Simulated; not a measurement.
# SiBPH3OF: geometry optimisation

Method: RKS B3LYP-D4/def2-SVP; program: unnamed code.

### Step 1. The system as given

SMILES `FB1OP[SiH2]1`, 8 atoms, charge 0, spin multiplicity 1.

Atoms are counted from 1 here; the program's logs count them from 0.

Bond lengths: F1–B2 1.330 Å, B2–O3 1.366 Å, B2–Si5 2.043 Å, O3–P4 1.775 Å, P4–Si5 2.322 Å, P4–H6 1.449 Å, Si5–H7 1.504 Å, Si5–H8 1.503 Å. Angles: F1–B2–O3 120.8°, F1–B2–Si5 136.5°, O3–B2–Si5 102.7°, B2–O3–P4 105.9°, O3–P4–Si5 81.1°, O3–P4–H6 96.8°, Si5–P4–H6 93.2°, B2–Si5–P4 70.2°, B2–Si5–H7 120.2°, B2–Si5–H8 120.1°, P4–Si5–H7 116.9°, P4–Si5–H8 114.6°, H7–Si5–H8 109.8°.

Geometry (Å):

```
F     0.2313    2.4749    0.4923
B    -0.0454    1.1781    0.3931
O    -0.6437    0.5094    1.4235
P    -0.8786   -1.1550    0.8527
Si    0.1838   -0.2819   -1.0179
H     0.3490   -1.6988    1.3978
H     1.5531   -0.8189   -1.3343
H    -0.6573   -0.2651   -2.2630
```

### Step 2. Relaxation

File input.yaml:

```yaml
crystal:
  periodic: [false, false, false]
  atoms:
    - { symbol: F, position_ang: [0.231347, 2.474919, 0.492286] }
    - { symbol: B, position_ang: [-0.045443, 1.178145, 0.393134] }
    - { symbol: O, position_ang: [-0.643686, 0.509392, 1.423548] }
    - { symbol: P, position_ang: [-0.878612, -1.155001, 0.852657] }
    - { symbol: Si, position_ang: [0.183834, -0.281919, -1.017903] }
    - { symbol: H, position_ang: [0.348994, -1.698768, 1.397823] }
    - { symbol: H, position_ang: [1.553135, -0.818898, -1.334299] }
    - { symbol: H, position_ang: [-0.657271, -0.26507, -2.263046] }
basis:
  gaussian: { orbitals: def2-SVP }
hamiltonian:
  xc: { name: B3LYP }
  dispersion: d4
output:
  forces: true
relax:
  f_tol: 0.003
  max_steps: 120
```

On the command line:

```bash
$ dft run input.yaml --threads 1 --pin off --max-ram 2560MiB --backend cpu --events-out ev --progress --plain --runs-dir out
```

What time and memory should one allow on 1 thread of Arm Neoverse V1, shared host?

About 44 s, with a peak of 0.19 GiB.
